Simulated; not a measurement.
# Cu: a trial structure relaxed, part 2 of 2

Where does Cu go from the start given, simple hexagonal type (P6/mmm, No. 191)?

DFT r2SCAN, scalar-relativistic, plane waves, PAW. The steps go on from the part before.

## Step 4: Full relaxation

File input.yaml:

```yaml
crystal:
  lattice:
    - [2.4506744228, 0.0, 0.0]
    - [-1.2253372114, 2.1223463066, 0.0]
    - [0.0, 0.0, 2.3889170782]
  atoms:
    - { symbol: Cu, position: [0.0, 0.0, 0.0] }
basis:
  ecutwfc: 500
kpoints:
  mp_grid: { grid: [27, 27, 22] }
hamiltonian:
  xc: r2scan
scf:
  occupations: { method: gaussian, width: 0.1 }
output:
  forces: true
  stress: true
  eigenvalues: true
relax:
  adjacent_minimum: "off"
  f_tol: 0.01
  max_steps: 80
  cell: { stress_tol: 0.05 }
```

The program printed, shortened:

```text
Warning: RAYON_NUM_THREADS=1 ignored (pool sized by the plan → 1); use --threads N
[...]
Pseudopotentials: kind: paw
Pseudopotential: Cu, paw, valence charge 19, recommended cutoff 500 eV (meta_gga), Cu.paw
Functional definition: r2SCAN
[...]
Crystal: 1 atoms, lattice volume = 12.425 Å³
Basis set: ecut = 500 eV, 315 PW (Γ), exchange–correlation on 72×72×72 points (64 copies of the dense FFT grid, shifted against one another)
Bands: 14, of which v1, the nominal top of the filled ones, is band 10 counted from 1 (9 counted from 0)
Symmetry: 24 space group operations
Space group: P6/mmm (ITA 191), of the structure as read, at distance tolerance 2.3e-5 Å
k-points: 900 of 16038
[...]
SCF iter   1: F=—  HF=-6630.968232 eV  |F-HF|=—  |Δ(HF+E_count)|=         —  Δρ=4.06e-2  dr2=1.14e-1  dr2_τ=1.08e-3  ethr=1.77e-3  ⟨swp⟩=5.3  Hψ=62259  notcnv=0
[...]
--- Forces (eV/Å), atoms counted from 1 ---
  atom   1  Cu    -0.00000000     0.00000000     0.00000000
[...]
--- Stress (GPa, compression-positive) ---
        0.004293      -0.000000      -0.000000
       -0.000000       0.004293       0.000000
       -0.000000       0.000000       0.005939
  P = ⅓ Tr σ = 0.0048 GPa (0.048 kbar)
--- Band table (eV; the first three rows and the last of 900) ---
  k-point 0: bands = ["-100.8864", "-56.6534", "-56.6534", "-56.6175", "6.2351", "11.1187", "12.4518", "12.4518", "13.8691", "13.8691", "33.1998", "37.8428", "39.1796", "40.7532"]
[...]
--- Relaxed structure (3 steps of the walk, 3 accepted, 1 SCFs on fresh bases) ---
  F+E_penalty+E_count = -6630.94989780 eV   max|allowed force component| = 0.000e0 eV/Å   (the final SCF, on the basis selected at the relaxed cell)
  cell:  # Å, volume = 12.4342 Å³
    - [2.452797070365586, -3.396309075899249e-35, 2.7170472607193994e-34]
    - [-1.226398535182793, 2.124184573264645, -5.576316520651817e-21]
    - [2.648577282622456e-34, -6.276712583787848e-21, 2.3865087080784453]
  atoms:
    - { symbol: Cu, position: [0.0, 0.0, 0.0] }
```

Run time: 91 s. Hardware: 1 thread of an Arm CPU, shared host; peak memory 0.51 GiB.

Step by step:

```csv
step,E - E(step 1) (eV/cell),largest force component (eV/Å),pressure (GPa),volume (Å³)
1,0.0000,0.0000,0.13,12.43
2,0.0000,0.0000,0.07,12.43
3,0.0000,0.0000,0.01,12.43
4,0.0000,0.0000,0.00,12.43
```

Step 1 is the start. Step 4 repeats the geometry before it on a plane-wave basis chosen anew for that cell, so its energy need not be comparable with the rows above.

|  | before | after | change |
| --- | --- | --- | --- |
| a (Å) | 2.451 | 2.453 | +0.1 % |
| b (Å) | 2.451 | 2.453 | +0.1 % |
| c (Å) | 2.389 | 2.387 | -0.1 % |
| volume (Å³/atom) | 12.43 | 12.43 | +0.1 % |
| shortest distance (Å) | 2.389 | 2.387 | -0.1 % |
| space group (0.01 Å) | P6/mmm | P6/mmm | same |

The run keeps the 24 symmetry operations of the start, so it could not have lowered the symmetry.

## Step 5: Results

This closing draws on all 2 parts. Changes of volume or cell count from the first structure of part 1.

| quantity | value |
| --- | --- |
| cell | a = 2.453 Å, b = 2.453 Å, c = 2.387 Å, α = 90.00°, β = 90.00°, γ = 120.00° |
| space group | P6/mmm (No. 191) |
| volume | 12.43 Å³/atom |
| gap on the mesh | none (metal) |

**Reading.** The space group stayed P6/mmm, and from the first guess the volume went from 11.63 to 12.43 Å³/atom.
